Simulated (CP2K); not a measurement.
# BF3 (SMILES FB(F)F): PM6

Aim: the energy difference between two shapes of BF3 at PM6, from 2 runs. 

The calculation is run with CP2K 2026.2.

4 further runs of the same task are left out: 2 that didn't finish, 2 set aside as unsound or not needed.

### 1 The structure to begin with

The species is BF3 (4 atoms), meant as a singlet with charge 0. As SMILES, `FB(F)F`. The coordinates come from a GFN2-xTB relaxation.

Bond lengths: F1–B2 1.300 Å, B2–F3 1.300 Å, B2–F4 1.300 Å. Angles: F1–B2–F3 120.0°, F1–B2–F4 120.0°, F3–B2–F4 120.0°.

### 2 A single-point energy at PM6

The input, gas.inp:

```
&global
 project_name gas
 run_type ENERGY
 print_level MEDIUM
&end global

&force_eval
 method QUICKSTEP
 &dft
  &qs
   method PM6
   eps_default 1.0E-10
   &se
    &coulomb
     cutoff [angstrom] 50
     rc_range [angstrom] 0
    &end coulomb
    &exchange
     cutoff [angstrom] 50
     rc_range [angstrom] 0
    &end exchange
   &end se
  &end qs
  &poisson
   periodic NONE
   poisson_solver ANALYTIC
  &end poisson
  &scf
   scf_guess ATOMIC
   eps_scf 1.0E-07
   max_scf 80
   &diagonalization
    algorithm STANDARD
   &end diagonalization
   &mixing
    method DIRECT_P_MIXING
    alpha 0.4
   &end mixing
  &end scf
  &print
   &moments
    periodic F
    reference COM
    max_moment 1
   &end moments
   &mo ON
    energies T
    occupation_numbers T
    ndigits 6
    &each
     qs_scf 0
    &end each
    add_last NUMERIC
   &end mo
   &hirshfeld OFF
   &end hirshfeld
  &end print
 &end dft
 &subsys
  &cell
   abc 8.8 10.2 9.9
   periodic NONE
  &end cell
  &coord
   F      0.539490     0.208970     1.164320
   B     -0.000530     0.000030     0.000310
   F     -0.262760    -1.213240    -0.386460
   F     -0.276200     1.004240    -0.778170
  &end coord
  &topology
   &center_coordinates
   &end center_coordinates
  &end topology
 &end subsys
&end force_eval
```

Launch:

```console
$ OMP_NUM_THREADS=1 cp2k.psmp -i gas.inp -o gas.out
```

What it wrote, cut to the lines that bear on the results:

```text
CP2K| version string:                                       CP2K version 2026.2
[...]
 GLOBAL| Method name                                                        CP2K
[...]
 GLOBAL| Run type                                                         ENERGY
[...]
                             - Atoms:                                          4
[...]
                             - Spherical basis functions:                     16
[...]
 Number of electrons:                                                         24
[...]
     1 P_Mix/Diag. 0.40E+00    0.0     0.58752764       -50.9728333307 -5.10E+01
[...]
    15 DIIS/Diag.  0.21E-07    0.0     0.00000003       -54.1701034921 -5.68E-14
  *** SCF run converged in    15 steps ***
  Core-core repulsion energy [eV]:                           1320.85121915759078
  Core Hamiltonian energy [eV]:                             -2490.97805029565643
  Two-electron integral energy [eV]:                         -607.83329707174732
  Electronic energy [eV]:                                   -2794.89469883152969
  Total energy [eV]:                                        -1474.04347967393915
  Atomic reference energy [eV]:                              1462.35138807160092
  Heat of formation [kcal/mol]:                              -269.62605901308979
[...]
 SE_DIPOLE| Moment [Debye]          0.00372346      -0.00017191      -0.00251248
 SE_DIPOLE| Derivative [a.u.]       0.00000000       0.00000000       0.00000000
 ENERGY| Total FORCE_EVAL ( QS ) energy [hartree]            -54.170103492137684
[...]
```

Wall time 0.93 s (1 thread of Intel Xeon Platinum 8375C at 2.90GHz (Ice Lake), shared host); peak memory 0.19 GiB.

### 3 The distorted shape at the same level

The input, mol.inp:

```
&global
  project mol
  run_type ENERGY
  print_level MEDIUM
&end global

&force_eval
  method Quickstep
  &dft
    &qs
      method PM6
      eps_default 1.0E-10
      &se
        &coulomb
          cutoff [angstrom] 50
          rc_range [angstrom] 0
        &end coulomb
        &exchange
          cutoff [angstrom] 50
          rc_range [angstrom] 0
        &end exchange
      &end se
    &end qs
    &poisson
      periodic NONE
      poisson_solver ANALYTIC
    &end poisson
    &scf
      scf_guess ATOMIC
      eps_scf 1.0E-07
      max_scf 80
      &diagonalization
        algorithm STANDARD
      &end diagonalization
      &mixing
        method DIRECT_P_MIXING
        alpha 0.4
      &end mixing
    &end scf
    &print
      &moments
        periodic F
        reference COM
        max_moment 1
      &end moments
      &mo ON
        energies T
        occupation_numbers T
        ndigits 6
        &each
          qs_scf 0
        &end each
        add_last NUMERIC
      &end mo
      &hirshfeld OFF
      &end hirshfeld
    &end print
  &end dft
  &subsys
    &cell
      abc 8.9 10.4 9.8
      periodic NONE
    &end cell
    &coord
      F      0.607661     0.236758     1.114255
      B      0.065543     0.013248    -0.035339
      F     -0.342013    -1.228717    -0.406709
      F     -0.263353     1.137632    -0.687865
    &end coord
    &topology
      &center_coordinates
      &end center_coordinates
    &end topology
  &end subsys
&end force_eval
```

Launch:

```console
$ OMP_NUM_THREADS=1 cp2k.psmp mol.inp > mol.out
```

What it wrote, cut to the lines that bear on the results:

```text
CP2K| version string:                                       CP2K version 2026.2
[...]
 GLOBAL| Method name                                                        CP2K
[...]
 GLOBAL| Run type                                                         ENERGY
[...]
                             - Atoms:                                          4
[...]
                             - Spherical basis functions:                     16
[...]
 Number of electrons:                                                         24
[...]
     1 P_Mix/Diag. 0.40E+00    0.0     0.59286751       -51.0369482956 -5.10E+01
[...]
    17 DIIS/Diag.  0.66E-07    0.0     0.00000008       -54.1656164741 -1.35E-13
  *** SCF run converged in    17 steps ***
  Core-core repulsion energy [eV]:                           1301.43346837255876
  Core Hamiltonian energy [eV]:                             -2490.17624673442742
  Two-electron integral energy [eV]:                         -570.35720668418810
  Electronic energy [eV]:                                   -2775.35485007652096
  Total energy [eV]:                                        -1473.92138170396242
  Atomic reference energy [eV]:                              1462.35138807160092
  Heat of formation [kcal/mol]:                              -266.81041271317736
[...]
 SE_DIPOLE| Moment [Debye]         -0.40137623       0.19870518       0.14342283
 SE_DIPOLE| Derivative [a.u.]       0.00000000       0.00000000       0.00000000
 ENERGY| Total FORCE_EVAL ( QS ) energy [hartree]            -54.165616474108006
[...]
```

Run time: 0.93 s. Hardware: 1 thread of Intel Xeon Platinum 8375C at 2.90GHz (Ice Lake), shared host; peak memory 0.19 GiB.

### 4 Summary of results

At PM6:

| quantity | value |
| --- | --- |
| first shape: total energy | -54.17010 Eh |
| first shape: dipole moment | 0.00 D |
| first shape: HOMO energy | -15.27 eV |
| first shape: heat of formation | -269.6 kcal/mol |
| distorted shape: total energy | -54.16562 Eh |
| distorted shape: dipole moment | 0.47 D |
| distorted shape: HOMO energy | -15.15 eV |
| distorted shape: heat of formation | -266.8 kcal/mol |
| energy change with the atoms displaced | 0.122 eV |

**Reading.** With the atoms displaced the energy rises by 0.12 eV (11.8 kJ/mol). The first shape isn't relaxed at this level, so the change isn't measured from a minimum.
